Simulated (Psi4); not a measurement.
# CuSH (SMILES [SH][Cu]) at BP86/pcseg-0 (sweep point 1)

What is the vertical electron affinity of CuSH at BP86/pcseg-0 (sweep point 1)? 

The calculation is run with Psi4 1.11.

2 further runs of the same task are left out: 2 that didn't finish.

**1. The system as given**

CuSH: 3 atoms, total charge 0, spin state singlet. As SMILES, `[SH][Cu]`. The coordinates come from a PBE0-D4/def2-TZVP relaxation.

Bond lengths: S1–Cu2 2.117 Å, S1–H3 1.346 Å. Angles: Cu2–S1–H3 93.6°.

**2. A single-point energy at BP86/pcseg-0 (sweep point 1)**

calc.in

```
memory 1.6 GB

molecule {
  0 1
  S     -0.511900     0.570500    -0.230300
  Cu     1.309500     0.076500     0.729600
  H     -0.808400    -0.711800    -0.512600
  units angstrom
  symmetry c1
}

set {
  puream true
  scf_type pk
  dft_radial_points 99
  dft_spherical_points 590
}

energy_value, wavefunction = energy("bp86/pcseg-0", return_wfn=True)
```

Started as:

```
$ psi4 -i calc.in -o calc.out -n 1
```

calc.out, cut to the lines that bear on the results:

```text
[...]
  Running in c1 symmetry.
[...]
  Nuclear repulsion =  128.208874366205379
[...]
  Multiplicity = 1
[...]
  Nalpha       = 23
  Nbeta        = 23
[...]
    Number of basis functions: 39
[...]
   @RKS iter   1: -2031.74668081746631    1.18380e+00   8.60035e-02 DIIS/ADIIS
[...]
   @RKS iter  11: -2035.50991884644441   -6.16521e-08   5.22853e-07 DIIS
[...]
    Orbital Energies [Eh]
    ---------------------
    Doubly Occupied:
       1A   -321.738649     2A    -88.031227     3A    -38.036163
       4A    -33.775988     5A    -33.767105     6A    -33.765945
       7A     -7.552768     8A     -5.684511     9A     -5.680818
      10A     -5.671087    11A     -4.007352    12A     -2.396099
      13A     -2.363394    14A     -2.360690    15A     -0.630875
      16A     -0.346351    17A     -0.264100    18A     -0.223320
      19A     -0.192630    20A     -0.191313    21A     -0.176813
      22A     -0.176682    23A     -0.164315
[...]
  @RKS Final Energy: -2035.50991884644441
   => Energetics <=
    Nuclear Repulsion Energy =            128.2088743662053787
    One-Electron Energy =               -3087.2418198561713325
    Two-Electron Energy =                1016.9385120267809270
    DFT Exchange-Correlation Energy =     -93.4154853832591385
    Empirical Dispersion Energy =           0.0000000000000000
    VV10 Nonlocal Energy =                  0.0000000000000000
    Total Energy =                      -2035.5099188464444069
[...]
 Multipole Moments:
 ------------------------------------------------------------------------------------
     Multipole            Electronic (a.u.)      Nuclear  (a.u.)        Total (a.u.)
 ------------------------------------------------------------------------------------
 L = 1.  Multiply by 2.5417464519 to convert [e a0] to [Debye]
 Dipole X            :          6.3380334           -4.9853963            1.3526371
 Dipole Y            :         -0.6582471           -0.1487443           -0.8069913
 Dipole Z            :         -0.0000005            0.0000000           -0.0000005
 Magnitude           :                                                    1.5750753
[...]
```

Wall time 3.3 s (1 thread of Intel Xeon Platinum 8375C at 2.90GHz (Ice Lake), shared host); peak memory 0.35 GiB.

**3. The doublet anion**

input.dat

```
memory 1600 mb

molecule molecule1 {
  -1 2
  S     -0.511900     0.570500    -0.230300
  Cu     1.309500     0.076500     0.729600
  H     -0.808400    -0.711800    -0.512600
  symmetry c1
}

set {
  basis                pcseg-0
  reference            uks
  puream               true
  scf_type             pk
  dft_radial_points    99
  dft_spherical_points 590
  maxiter              150
}

energy_value, wavefunction = energy('bp86', return_wfn=True)
```

Started as:

```
$ psi4 -i input.dat -o output.dat -n 1
```

output.dat, cut to the lines that bear on the results:

```text
[...]
  Running in c1 symmetry.
[...]
  Nuclear repulsion =  128.208874366205379
[...]
  Multiplicity = 2
[...]
  Nalpha       = 24
  Nbeta        = 23
[...]
    Number of basis functions: 39
[...]
   @UKS iter   1: -2031.91697776667434    1.01350e+00   8.62447e-02 DIIS/ADIIS
[...]
   @UKS iter  12: -2035.51787573176352   -8.29596e-09   2.53812e-07 DIIS
[...]
   @S^2 Observed:                7.506660626E-01
[...]
    Orbital Energies [Eh]
    ---------------------
    Alpha Occupied:
       1A   -321.505628     2A    -87.805632     3A    -37.809298
       4A    -33.552225     5A    -33.536470     6A    -33.535466
       7A     -7.328218     8A     -5.461342     9A     -5.454231
      10A     -5.447868    11A     -3.780299    12A     -2.174437
      13A     -2.133429    14A     -2.131131    15A     -0.419728
      16A     -0.141323    17A     -0.057288    18A     -0.009650
      19A      0.018166    20A      0.040336    21A      0.054668
      22A      0.054956    23A      0.058376    24A      0.089873
    Alpha Virtual:
      25A      0.217885    26A      0.317871    27A      0.445569
[...]
  @UKS Final Energy: -2035.51787573176352
   => Energetics <=
    Nuclear Repulsion Energy =            128.2088743662053787
    One-Electron Energy =               -3097.6805818523116614
    Two-Electron Energy =                1027.5619417896014056
    DFT Exchange-Correlation Energy =     -93.6081100352585338
    Empirical Dispersion Energy =           0.0000000000000000
    VV10 Nonlocal Energy =                  0.0000000000000000
    Total Energy =                      -2035.5178757317635245
[...]
 Multipole Moments:
 ------------------------------------------------------------------------------------
     Multipole            Electronic (a.u.)      Nuclear  (a.u.)        Total (a.u.)
 ------------------------------------------------------------------------------------
 L = 1.  Multiply by 2.5417464519 to convert [e a0] to [Debye]
 Dipole X            :          5.2799378           -4.9853963            0.2945415
 Dipole Y            :         -0.3008712           -0.1487443           -0.4496155
 Dipole Z            :          0.0000011            0.0000000            0.0000011
 Magnitude           :                                                    0.5375024
[...]
```

Wall time 4.5 s (1 thread of Intel Xeon Platinum 8375C at 2.90GHz (Ice Lake), shared host); peak memory 0.35 GiB.

**4. Outcome**

Level: BP86/pcseg-0 (sweep point 1).

| quantity | value |
| --- | --- |
| singlet CuSH: total energy | -2035.50992 Eh |
| singlet CuSH: dipole moment | 4.00 D |
| singlet CuSH: HOMO energy | -4.47 eV |
| singlet CuSH: LUMO energy | -2.90 eV |
| singlet CuSH: HOMO–LUMO gap | 1.57 eV |
| doublet anion: total energy | -2035.51788 Eh |
| doublet anion: HOMO energy (highest over α and β) | 2.45 eV |
| doublet anion: LUMO energy (lowest over α and β) | 3.26 eV |
| doublet anion: ⟨S²⟩ | 0.751 |
| vertical electron affinity (to the doublet anion) | 0.217 eV |

In words: At fixed nuclei the extra electron is bound by 0.22 eV (20.9 kJ/mol). The basis has no diffuse functions, so the error can be as large as this value. The HOMO (doublet anion) lies at positive energy, 2.45 eV, as semi-local functionals often give for anions; only total energies tell whether the electron is bound.
